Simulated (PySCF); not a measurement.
# C3H4BrFOSi: magnetic properties

Aim: compute the magnetic properties of C3H4BrFOSi (`O=C(Br)/C([SiH3])=C/F`).

Programs: PySCF 2.14.0, with routines of our own; each step states its level. All values are computed. Atoms count from 0.

## Step 1: The starting structure

11 atoms, charge 0, multiplicity 1; geometry from: GFN2-xTB.

## Step 2: Magnetic properties: GIAO BHandHLYP/pcSseg-1

What the job is given:

```
{"job": {"kind": "mag", "xc": "BHandHLYP", "basis": "pcSseg-1", "isotopologues": 2}, "charge": 0, "multiplicity": 1}
O     -1.310882    -1.845872    -0.327091
C     -1.335899    -0.698004    -0.027035
Br    -3.111551     0.084811     0.384012
C     -0.204194     0.186178     0.069014
Si     1.428093    -0.719692    -0.350621
C     -0.313217     1.468558     0.408246
F      0.749541     2.258405     0.487502
H      2.489942     0.271690    -0.217838
H      1.286750    -1.202020    -1.720758
H      1.555028    -1.801738     0.620526
H     -1.228186     2.000354     0.648079
```

With the program's defaults for keys left out, this is: GIAO BHandHLYP/pcSseg-1 magnetisability, rotational g tensor and spin-rotation constants, non-relativistic, gas phase.

Launch:

```
> OMP_NUM_THREADS=1 python excited_run.py task.json out
```

The driver reads the jobs from task.json and runs them one after another.

Output:

```text
coarse grid: 49656 points
cycle   1  E = -3154.7518026852  dE = -9.552e-02  |g| = 1.060e+00  |ddm| = 3.221e+00
cycle   2  E = -3154.4935615575  dE =  2.582e-01  |g| = 1.540e+00  |ddm| = 1.869e+00
cycle   3  E = -3154.9205676500  dE = -4.270e-01  |g| = 2.324e-01  |ddm| = 1.424e+00
cycle   4  E = -3154.9298033895  dE = -9.236e-03  |g| = 8.057e-02  |ddm| = 2.490e-01
cycle   5  E = -3154.9310041051  dE = -1.201e-03  |g| = 2.111e-02  |ddm| = 7.837e-02
cycle   6  E = -3154.9310850628  dE = -8.096e-05  |g| = 6.450e-03  |ddm| = 2.095e-02
cycle   7  E = -3154.9310958519  dE = -1.079e-05  |g| = 2.657e-03  |ddm| = 9.591e-03
cycle   8  E = -3154.9310984845  dE = -2.633e-06  |g| = 9.522e-04  |ddm| = 4.126e-03
final grid: 102928 points
cycle   9  E = -3154.9311190388  dE = -8.971e-08  |g| = 1.059e-03  |ddm| = 2.822e-03
cycle  10  E = -3154.9311188018  dE =  2.370e-07  |g| = 1.525e-03  |ddm| = 2.268e-03
cycle  11  E = -3154.9311193612  dE = -5.593e-07  |g| = 1.055e-04  |ddm| = 1.467e-03
cycle  12  E = -3154.9311193647  dE = -3.532e-09  |g| = 7.574e-05  |ddm| = 1.387e-04
cycle  13  E = -3154.9311193667  dE = -2.019e-09  |g| = 3.083e-05  |ddm| = 1.726e-04
cycle  14  E = -3154.9311193669  dE = -1.719e-10  |g| = 4.254e-06  |ddm| = 3.522e-05
converged SCF energy = -3154.9311193669

Magnetisability tensor (1e-30 J/T^2)
    -1234.98       42.29        0.29
       42.29    -1087.39       57.05
        0.29       57.05    -1314.40
isotropic -1212.26   principal values   -1328.96  -1243.90  -1063.91
isotropic susceptibility -73.004 1e-6 cm^3/mol

Inertial axes            a          b          c
rot. const./GHz      2.2884     0.8233     0.6098
chi total           -74.062    -64.917    -80.032
chi diamagnetic    -597.240  -1400.659  -1865.307
chi paramagnetic    523.178   1335.742   1785.275
quadrupole/D A        1.802     -3.274      1.472
g nuclear            0.5235     0.5003     0.5029
g electronic        -0.5625    -0.5167    -0.5115
g total             -0.0389    -0.0164    -0.0086

Spin-rotation constants (kHz, H = +C I.J)
atom  isotope        aa         bb         cc
  2   79Br        1.624      2.455      1.579
  6    19F        3.488      1.603      0.110
  7     1H       -0.009     -0.037     -0.060
  8     1H       -0.212     -0.045     -0.002
  9     1H       -0.212     -0.045     -0.002
 10     1H        0.095     -0.021     -0.067
  0    17O*      -1.395     -0.787     -0.086
  1    13C*       1.267      0.262      0.182
  3    13C*       0.981      0.263      0.097
  4   29Si*      -1.196     -0.439     -0.317
  5    13C*       1.330      0.302      0.159
* in the singly substituted isotopologue

Isotopologues: g along a, b, c
2H    at 7,8,9,10          -0.0368    -0.0156    -0.0083
18O   at 0                 -0.0376    -0.0164    -0.0085
```

It took 38 s on 1 thread of Arm Neoverse V1, shared host; peak memory 0.79 GiB.

From this job:

```
              quantity                      value
       magnetisability           -1212·10⁻³⁰ J/T²
  molar susceptibility         -73.0·10⁻⁶ cm³/mol
rotational g (a, b, c)  -0.0389, -0.0164, -0.0086
```

## Step 3: Magnetic properties: GIAO HF/6-311G**

Settings changed since step 2:

```diff
@@ -1,2 +1,2 @@
-{"job": {"kind": "mag", "xc": "BHandHLYP", "basis": "pcSseg-1", "isotopologues": 2}, "charge": 0, "multiplicity": 1}
+{"job": {"kind": "mag", "xc": "HF", "basis": "6-311G**", "scf": {"conv": 1e-06, "aux": "def2-universal-jkfit"}}, "charge": 0, "multiplicity": 1}
 O     -1.310882    -1.845872    -0.327091
```

Method: GIAO HF/6-311G** magnetisability, rotational g tensor and spin-rotation constants, non-relativistic, gas phase.

Output:

```text
final grid: 102928 points
cycle   1  E = -3151.3420961592  dE = -2.224e+00  |g| = 1.405e+00  |ddm| = 2.839e+00
cycle   2  E = -3151.4585606031  dE = -1.165e-01  |g| = 8.356e-01  |ddm| = 1.376e+00
cycle   3  E = -3151.5716701457  dE = -1.131e-01  |g| = 2.168e-01  |ddm| = 8.027e-01
cycle   4  E = -3151.5811314938  dE = -9.461e-03  |g| = 4.377e-02  |ddm| = 1.567e-01
cycle   5  E = -3151.5819250581  dE = -7.936e-04  |g| = 1.653e-02  |ddm| = 6.753e-02
cycle   6  E = -3151.5821297494  dE = -2.047e-04  |g| = 7.449e-03  |ddm| = 3.787e-02
cycle   7  E = -3151.5821724318  dE = -4.268e-05  |g| = 3.388e-03  |ddm| = 1.698e-02
cycle   8  E = -3151.5821853916  dE = -1.296e-05  |g| = 9.484e-04  |ddm| = 1.251e-02
cycle   9  E = -3151.5821860090  dE = -6.174e-07  |g| = 2.993e-04  |ddm| = 2.393e-03
converged SCF energy = -3151.5821860090

Magnetisability tensor (1e-30 J/T^2)
    -1239.25       34.31       -4.13
       34.31    -1119.89       55.95
       -4.13       55.95    -1338.70
isotropic -1232.61   principal values   -1353.49  -1245.44  -1098.91
isotropic susceptibility -74.230 1e-6 cm^3/mol

Inertial axes            a          b          c
rot. const./GHz      2.2884     0.8233     0.6098
chi total           -74.355    -66.824    -81.509
chi diamagnetic    -597.552  -1401.439  -1866.258
chi paramagnetic    523.197   1334.615   1784.749
quadrupole/D A        1.176     -3.107      1.931
g nuclear            0.5235     0.5003     0.5029
g electronic        -0.5625    -0.5162    -0.5113
g total             -0.0390    -0.0160    -0.0085

Spin-rotation constants (kHz, H = +C I.J)
atom  isotope        aa         bb         cc
  2   79Br        1.274      2.029      1.346
  6    19F        2.782      1.302      0.039
  7     1H       -0.013     -0.038     -0.062
  8     1H       -0.217     -0.047     -0.003
  9     1H       -0.217     -0.047     -0.003
 10     1H        0.094     -0.028     -0.070
  0    17O*      -1.422     -0.778     -0.070
  1    13C*       1.250      0.232      0.162
  3    13C*       0.946      0.236      0.081
  4   29Si*      -1.124     -0.411     -0.297
  5    13C*       1.309      0.271      0.142
* in the singly substituted isotopologue
```

Wall time 18 s (1 thread of Arm Neoverse V1, shared host); peak memory 0.83 GiB.

From this job:

```
              quantity                      value
       magnetisability           -1233·10⁻³⁰ J/T²
  molar susceptibility         -74.2·10⁻⁶ cm³/mol
rotational g (a, b, c)  -0.0390, -0.0160, -0.0085
```

## Step 4: Magnetic properties: common gauge origin B97-D/cc-pVDZ

Settings changed since step 3:

```diff
@@ -1,2 +1,2 @@
-{"job": {"kind": "mag", "xc": "HF", "basis": "6-311G**", "scf": {"conv": 1e-06, "aux": "def2-universal-jkfit"}}, "charge": 0, "multiplicity": 1}
+{"job": {"kind": "mag", "xc": "B97-D", "basis": "cc-pVDZ", "gauge": [0, 0, 50], "scf": {"max_cycle": 82}}, "charge": 0, "multiplicity": 1}
 O     -1.310882    -1.845872    -0.327091
```

With the program's defaults for keys left out, this is: common gauge origin B97-D/cc-pVDZ magnetisability, rotational g tensor and spin-rotation constants, non-relativistic, gas phase.

Output:

```text
final grid: 102928 points
cycle   1  E = -3156.3334089359  dE = -7.195e-02  |g| = 9.670e-01  |ddm| = 6.645e+00
cycle   2  E = -3154.3608445441  dE =  1.973e+00  |g| = 2.950e+00  |ddm| = 4.841e+00
cycle   3  E = -3156.4393977892  dE = -2.079e+00  |g| = 5.496e-01  |ddm| = 4.081e+00
cycle   4  E = -3156.5063704042  dE = -6.697e-02  |g| = 2.421e-01  |ddm| = 1.255e+00
cycle   5  E = -3156.5155853134  dE = -9.215e-03  |g| = 1.411e-01  |ddm| = 5.238e-01
cycle   6  E = -3156.5204388620  dE = -4.854e-03  |g| = 4.600e-02  |ddm| = 2.615e-01
cycle   7  E = -3156.5210180260  dE = -5.792e-04  |g| = 9.724e-03  |ddm| = 8.013e-02
cycle   8  E = -3156.5210412380  dE = -2.321e-05  |g| = 2.732e-03  |ddm| = 2.088e-02
cycle   9  E = -3156.5210430694  dE = -1.831e-06  |g| = 9.291e-04  |ddm| = 6.009e-03
cycle  10  E = -3156.5210432777  dE = -2.083e-07  |g| = 2.811e-04  |ddm| = 2.221e-03
cycle  11  E = -3156.5210432991  dE = -2.145e-08  |g| = 1.192e-04  |ddm| = 7.814e-04
cycle  12  E = -3156.5210433029  dE = -3.731e-09  |g| = 2.414e-05  |ddm| = 2.888e-04
cycle  13  E = -3156.5210433030  dE = -1.201e-10  |g| = 1.414e-05  |ddm| = 7.864e-05
converged SCF energy = -3156.5210433030

Magnetisability tensor (1e-30 J/T^2)
 -8770405.76   -73831.73    48836.10
   -73831.73 -8929946.43    10943.85
    48836.10    10943.85   -17686.68
isotropic -5906012.96   principal values -8958958.09-8741679.03 -17401.76
isotropic susceptibility -355668.419 1e-6 cm^3/mol

Inertial axes            a          b          c
rot. const./GHz      2.2884     0.8233     0.6098
chi total       -524403.600-502805.300 -39796.358
chi diamagnetic    -593.124  -1397.986  -1861.442
chi paramagnetic-523810.476-501407.313 -37934.916
quadrupole/D A        0.843     -1.783      0.939
g nuclear            0.5235     0.5003     0.5029
g electronic       563.1334   193.9467    10.8685
g total            563.6569   194.4470    11.3714

Spin-rotation constants (kHz, H = +C I.J)
atom  isotope        aa         bb         cc
  2   79Br       -0.101      2.680      1.739
  6    19F       -3.467      1.945     -1.213
  7     1H       -7.258      2.506     -0.243
  8     1H       51.872     15.958      2.661
  9     1H      -33.386    -15.175      2.654
 10     1H      -12.373     -0.692     -3.486
  0    17O*      -3.420     -0.657     -0.571
  1    13C*       2.643      0.349      0.622
  3    13C*       0.352      0.182     -0.177
  4   29Si*      -1.483     -0.495     -0.690
  5    13C*      -0.682      0.179     -0.397
* in the singly substituted isotopologue
```

It took 20 s on 1 thread of Arm Neoverse V1, shared host; peak memory 0.55 GiB.

The run ended normally, but its values are not to be used for the molecule: a common gauge origin replaces GIAOs, so the magnetic properties depend on where the origin lies.

## Step 5: The levels compared

```
                  level  ξ (10⁻³⁰ J/T²)     g(a)     g(b)  gap (eV)  functions  time
GIAO BHandHLYP/pcSseg-1           -1212  -0.0389  -0.0164      8.29        170  38 s
       GIAO HF/6-311G**           -1233  -0.0390  -0.0160     12.89        184  18 s
```

## Step 6: Outcome

| quantity | value |
| --- | --- |
| magnetisability (step 2, GIAO BHandHLYP/pcSseg-1) | -1212·10⁻³⁰ J/T² |
| molar susceptibility (step 2, GIAO BHandHLYP/pcSseg-1) | -73.0·10⁻⁶ cm³/mol |
| rotational g (a, b, c) (step 2, GIAO BHandHLYP/pcSseg-1) | -0.0389, -0.0164, -0.0086 |
| magnetisability over the levels | -1233 to -1212·10⁻³⁰ J/T² |
| runs | 0 failed, 1 ended on unsound input |

Steps that list no spin-orbit terms leave them out, which matters at and beside the heavy atoms. The magnetisability spreads by 1.7 % over 2 levels, from GIAO HF/6-311G** (18 s) to GIAO BHandHLYP/pcSseg-1 (38 s); the runs took 18 s to 38 s. Two levels can agree by chance, so this spread shows no convergence. Vibrational averaging and real surroundings are missing from these values.
